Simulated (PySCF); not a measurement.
**GeAsH5O (SMILES O[AsH][GeH3]): levels of theory compared**

Aim: a comparison of 5 runs (B3LYP/6-31G*, B3LYP/def2-SVP, PBE/def2-SVP, PBE0/6-31G**, wB97X/6-31G**) of GeAsH5O. 

Program for the calculation: PySCF 2.14.0.

**1. The system as given**

The species is GeAsH5O (8 atoms), meant as a singlet with charge 0. As SMILES, `O[AsH][GeH3]`. The coordinates come from a PBE0-D4/def2-TZVP relaxation. This is one conformer, not always the lowest.

Bond lengths: O1–As2 1.812 Å, As2–Ge3 2.432 Å, O1–H4 0.961 Å, As2–H5 1.530 Å, Ge3–H6 1.540 Å, Ge3–H7 1.535 Å, Ge3–H8 1.537 Å. Angles: O1–As2–Ge3 95.1°, O1–As2–H5 96.1°, Ge3–As2–H5 91.6°, As2–O1–H4 107.6°, As2–Ge3–H6 108.5°, As2–Ge3–H7 110.9°, As2–Ge3–H8 108.8°, H6–Ge3–H7 109.9°, H6–Ge3–H8 109.0°, H7–Ge3–H8 109.7°.

**2. Energy and gradient at B3LYP/6-31G(d) (Cartesian functions) (run 1)**

The input, calc.py:

```python
from pyscf import gto, dft

mol = gto.M(
    atom=[
    ('O', (-1.428900, 0.407800, -1.289900)),
    ('As', (-0.567500, 1.213400, 0.086000)),
    ('Ge', (0.757400, -0.736100, 0.684300)),
    ('H', (-2.345200, 0.695100, -1.268000)),
    ('H', (0.576500, 1.787600, -0.751900)),
    ('H', (1.917300, -0.281200, 1.588600)),
    ('H', (1.313000, -1.426000, -0.569800)),
    ('H', (-0.130700, -1.717700, 1.465000)),
],
    max_memory=1860,
    cart=True,
    spin=0,
    basis='6-31g*',
    verbose=4,
)

myscf = dft.RKS(mol)
myscf.xc = 'b3lyp'
myscf.conv_tol = 1e-10
myscf.grids.level = 5
myscf.kernel()
if not myscf.converged:
    myscf = myscf.newton().run(myscf.mo_coeff, myscf.mo_occ)

etot = myscf.e_tot
print('Final energy', etot)
grad = myscf.nuc_grad_method().kernel()
myscf.analyze()
```

Run with:

```
$ OMP_NUM_THREADS=1 python calc.py
```

The log of the run:

```text
PySCF version 2.14.0

[... 95 lines left out ...]
Nuclear Repulsion Energy =             438.954026371721909
[... 10 lines left out ...]
MO #5   energy= -48.1697038482101  occ= 2
[... 8 lines left out ...]
MO #14  energy= -5.0830000808918   occ= 2
[... 8 lines left out ...]
MO #23  energy= -1.6449001565679   occ= 2
[... 8 lines left out ...]
MO #32  energy= -0.53992618280449  occ= 2
[... 8 lines left out ...]
MO #41  energy= 0.00169538513170081 occ= 0
[... 8 lines left out ...]
MO #50  energy= 0.22503810803203   occ= 0
[... 8 lines left out ...]
MO #59  energy= 0.595986137348106  occ= 0
[... 8 lines left out ...]
MO #68  energy= 1.05466667169178   occ= 0
[... 8 lines left out ...]
MO #77  energy= 1.84190784202299   occ= 0
[... 8 lines left out ...]
MO #86  energy= 3.70828290007636   occ= 0
[... 8 lines left out ...]
MO #95  energy= 89.1992677131526   occ= 0
[... 67 lines left out ...]
pop of  2 Ge 5py          0.00805
pop of  2 Ge 5pz          0.00975
pop of  2 Ge 3dxx         1.83178
pop of  2 Ge 3dxy         1.99899
pop of  2 Ge 3dxz         1.99884
pop of  2 Ge 3dyy         1.83236
pop of  2 Ge 3dyz         1.99895
pop of  2 Ge 3dzz         1.83099
pop of  2 Ge 4dxx         0.00098
pop of  2 Ge 4dxy         0.00481
pop of  2 Ge 4dxz         0.00489
pop of  2 Ge 4dyy         0.00152
pop of  2 Ge 4dyz         0.00396
pop of  2 Ge 4dzz         0.00142
pop of  2 Ge 5dxx         0.00065
pop of  2 Ge 5dxy         0.00211
pop of  2 Ge 5dxz         0.00163
pop of  2 Ge 5dyy         0.00088
pop of  2 Ge 5dyz         0.00132
pop of  2 Ge 5dzz         0.00094
pop of  3  H 1s           0.66502
pop of  3  H 2s           0.01306
pop of  4  H 1s           1.00830
pop of  4  H 2s           0.00389
pop of  5  H 1s           0.99691
pop of  5  H 2s           0.00288
pop of  6  H 1s           0.98248
pop of  6  H 2s           0.00318
pop of  7  H 1s           0.99203
pop of  7  H 2s           0.00275
 ** Mulliken atomic charges  **
charge of    0O =     -0.65142
charge of    1As =      0.33165
charge of    2Ge =     -0.00973
charge of    3H =      0.32192
charge of    4H =     -0.01219
charge of    5H =      0.00021
charge of    6H =      0.01434
charge of    7H =      0.00521
Dipole moment(X, Y, Z, Debye): -0.62030,  0.68340,  0.58971
```

Run time: 74 s. Hardware: 1 thread of Intel Xeon Platinum 8259CL at 2.50GHz (Skylake/Cascade Lake), shared host; peak memory 0.93 GiB.

**3. Energy and gradient at B3LYP/def2-SVP (run 2)**

The input, geometry.xyz:

```xyz
8

O     -1.428900     0.407800    -1.289900
As    -0.567500     1.213400     0.086000
Ge     0.757400    -0.736100     0.684300
H     -2.345200     0.695100    -1.268000
H      0.576500     1.787600    -0.751900
H      1.917300    -0.281200     1.588600
H      1.313000    -1.426000    -0.569800
H     -0.130700    -1.717700     1.465000
```

The input, job.py:

```python
# O[AsH][GeH3]
import pyscf.grad
from pyscf import gto, dft

molecule = gto.Mole()
molecule.atom = 'geometry.xyz'
molecule.charge = 0
molecule.spin = 0
molecule.basis = 'def2-svp'
molecule.max_memory = 1860
molecule.verbose = 4
molecule.build()

mf = dft.RKS(molecule)
mf.xc = 'b3lyp'
mf.conv_tol = 1e-10
mf.grids.level = 5
mf.kernel()
if not mf.converged:
    mf = mf.newton().run(mf.mo_coeff, mf.mo_occ)

e_tot = mf.e_tot
print('Final energy', e_tot)
grad = mf.Gradients().kernel()
mf.analyze()
```

Run with:

```
$ OMP_NUM_THREADS=1 python job.py
```

The log of the run:

```text
PySCF version 2.14.0

[... 78 lines left out ...]
converged SCF energy = -4390.59528132249
[... 24 lines left out ...]
MO #3   energy= -53.8329704224457  occ= 2
[... 9 lines left out ...]
MO #13  energy= -6.21573738954977  occ= 2
[... 9 lines left out ...]
MO #23  energy= -1.6513924969048   occ= 2
[... 9 lines left out ...]
MO #33  energy= -0.4606549396309   occ= 2
[... 9 lines left out ...]
MO #43  energy= 0.0537428405536131 occ= 0
[... 9 lines left out ...]
MO #53  energy= 0.341383572819764  occ= 0
[... 9 lines left out ...]
MO #63  energy= 0.605460130597831  occ= 0
[... 9 lines left out ...]
MO #73  energy= 1.32421004434088   occ= 0
[... 9 lines left out ...]
MO #83  energy= 1.75786681456791   occ= 0
[... 9 lines left out ...]
MO #93  energy= 2.6805393781541    occ= 0
[... 9 lines left out ...]
MO #103 energy= 3.70406530995544   occ= 0
[... 75 lines left out ...]
pop of  2 Ge 5dxy         0.00157
pop of  2 Ge 5dyz         0.00055
pop of  2 Ge 5dz^2        0.00068
pop of  2 Ge 5dxz         0.00058
pop of  2 Ge 5dx2-y2      0.00052
pop of  3 H 1s            0.66755
pop of  3 H 2s            0.01261
pop of  3 H 2px           0.00147
pop of  3 H 2py           0.00165
pop of  3 H 2pz           0.00145
pop of  4 H 1s            1.02332
pop of  4 H 2s            0.00516
pop of  4 H 2px           0.00170
pop of  4 H 2py           0.00055
pop of  4 H 2pz           0.00145
pop of  5 H 1s            1.05573
pop of  5 H 2s            0.00360
pop of  5 H 2px           0.00140
pop of  5 H 2py           0.00025
pop of  5 H 2pz           0.00085
pop of  6 H 1s            1.04198
pop of  6 H 2s            0.00391
pop of  6 H 2px           0.00031
pop of  6 H 2py           0.00051
pop of  6 H 2pz           0.00176
pop of  7 H 1s            1.05116
pop of  7 H 2s            0.00327
pop of  7 H 2px           0.00084
pop of  7 H 2py           0.00103
pop of  7 H 2pz           0.00064
 ** Mulliken atomic charges  **
charge of    0O =     -0.66213
charge of    1As =      0.32623
charge of    2Ge =      0.22007
charge of    3H =      0.31527
charge of    4H =     -0.03219
charge of    5H =     -0.06184
charge of    6H =     -0.04848
charge of    7H =     -0.05694
Dipole moment(X, Y, Z, Debye): -0.69602,  0.70586,  0.61137
```

Wall time 43 s (1 thread of Intel Xeon Platinum 8259CL at 2.50GHz (Skylake/Cascade Lake), shared host); peak memory 1 GiB.

Runs 3 to 4 aren't shown in full; the table further down has their settings and results.

**4. Energy and forces at wB97X/6-31G(d,p) (spherical functions) (run 5)**

The input, calc.py:

```python
import pyscf.grad
from pyscf import gto, dft

molecule = gto.M(
    atom='''
O   -1.428900   0.407800  -1.289900
As  -0.567500   1.213400   0.086000
Ge   0.757400  -0.736100   0.684300
H   -2.345200   0.695100  -1.268000
H    0.576500   1.787600  -0.751900
H    1.917300  -0.281200   1.588600
H    1.313000  -1.426000  -0.569800
H   -0.130700  -1.717700   1.465000
''',
    basis='6-31g**',
    max_memory=1860,
    spin=0,
    verbose=4,
)

mf = dft.RKS(molecule, xc='wb97x')
mf.grids.level = 5
mf.conv_tol = 1e-10
mf.kernel()
if not mf.converged:
    mf = mf.newton().run(mf.mo_coeff, mf.mo_occ)

energy = mf.e_tot
print('E = %.10f Eh' % energy)
grad = mf.Gradients().kernel()
mf.analyze()
```

Run with:

```
$ OMP_NUM_THREADS=1 python calc.py
```

The log of the run:

```text
PySCF version 2.14.0

[... 104 lines left out ...]
MO #3   energy= -53.8882251099976  occ= 2
[... 9 lines left out ...]
MO #13  energy= -6.33631371817514  occ= 2
[... 9 lines left out ...]
MO #23  energy= -1.75647427521877  occ= 2
[... 9 lines left out ...]
MO #33  energy= -0.564739108767222 occ= 2
[... 9 lines left out ...]
MO #43  energy= 0.148387599552793  occ= 0
[... 9 lines left out ...]
MO #53  energy= 0.400908257868806  occ= 0
[... 9 lines left out ...]
MO #63  energy= 0.805681210928895  occ= 0
[... 9 lines left out ...]
MO #73  energy= 1.63022804552957   occ= 0
[... 9 lines left out ...]
MO #83  energy= 2.37567543265443   occ= 0
[... 9 lines left out ...]
MO #93  energy= 3.48045673619571   occ= 0
[... 9 lines left out ...]
MO #103 energy= 4.08763804614719   occ= 0
[... 75 lines left out ...]
pop of  2 Ge 5dxy         0.00252
pop of  2 Ge 5dyz         0.00137
pop of  2 Ge 5dz^2        0.00112
pop of  2 Ge 5dxz         0.00164
pop of  2 Ge 5dx2-y2      0.00070
pop of  3 H 1s            0.65838
pop of  3 H 2s            0.01269
pop of  3 H 2px           0.00119
pop of  3 H 2py           0.00115
pop of  3 H 2pz           0.00091
pop of  4 H 1s            1.02181
pop of  4 H 2s            0.00327
pop of  4 H 2px           0.00136
pop of  4 H 2py           0.00039
pop of  4 H 2pz           0.00103
pop of  5 H 1s            1.04680
pop of  5 H 2s            0.00221
pop of  5 H 2px           0.00125
pop of  5 H 2py           0.00019
pop of  5 H 2pz           0.00076
pop of  6 H 1s            1.03373
pop of  6 H 2s            0.00247
pop of  6 H 2px           0.00028
pop of  6 H 2py           0.00045
pop of  6 H 2pz           0.00150
pop of  7 H 1s            1.04281
pop of  7 H 2s            0.00207
pop of  7 H 2px           0.00073
pop of  7 H 2py           0.00091
pop of  7 H 2pz           0.00056
 ** Mulliken atomic charges  **
charge of    0O =     -0.69152
charge of    1As =      0.34393
charge of    2Ge =      0.18649
charge of    3H =      0.32568
charge of    4H =     -0.02786
charge of    5H =     -0.05121
charge of    6H =     -0.03844
charge of    7H =     -0.04707
Dipole moment(X, Y, Z, Debye): -0.46498,  0.60051,  0.67365
```

It took 2.3 min on 1 thread of Intel Xeon Platinum 8259CL at 2.50GHz (Skylake/Cascade Lake), shared host; peak memory 1 GiB.

**5. Overview of the runs**

| run | level | Cartesian functions | energy (Eh) | dipole moment (D) | HOMO energy (eV) | LUMO energy (eV) | wall time |
| --- | --- | --- | --- | --- | --- | --- | --- |
| 1 | B3LYP/6-31G* (Cartesian functions) | yes | -4390.618873 | 1.10 | -6.77 | -0.76 | 74 s |
| 2 | B3LYP/def2-SVP | no | -4390.595281 | 1.16 | -6.81 | -0.67 | 43 s |
| 3 | PBE/def2-SVP | no | -4389.765600 | 1.09 | -5.91 | -1.34 | 46 s |
| 4 | PBE0/6-31G** (spherical functions) | no | -4389.911534 | 0.97 | -6.98 | -0.52 | 70 s |
| 5 | wB97X/6-31G** (spherical functions) | no | -4390.593750 | 1.02 | -9.12 | 1.61 | 2.3 min |

**6. What came out**

| quantity | value |
| --- | --- |
| run 5: total energy | -4390.59375 Eh |
| run 5: dipole moment | 1.02 D |
| run 5: HOMO energy | -9.12 eV |
| run 5: LUMO energy | 1.61 eV |
| run 5: HOMO–LUMO gap | 10.73 eV |
| run 5: largest force on an atom | 0.287 eV/Å |

**Reading.** The dipole moment (its size) runs from 0.97 D (PBE0/6-31G**) to 1.16 D (B3LYP/def2-SVP). The two ends differ in method and basis. The HOMO–LUMO gap runs from 4.57 eV (PBE/def2-SVP) to 10.73 eV (wB97X/6-31G**). Totals of different functionals can't be ranked against each other. All runs together took 6.2 min, the longest 2.3 min.
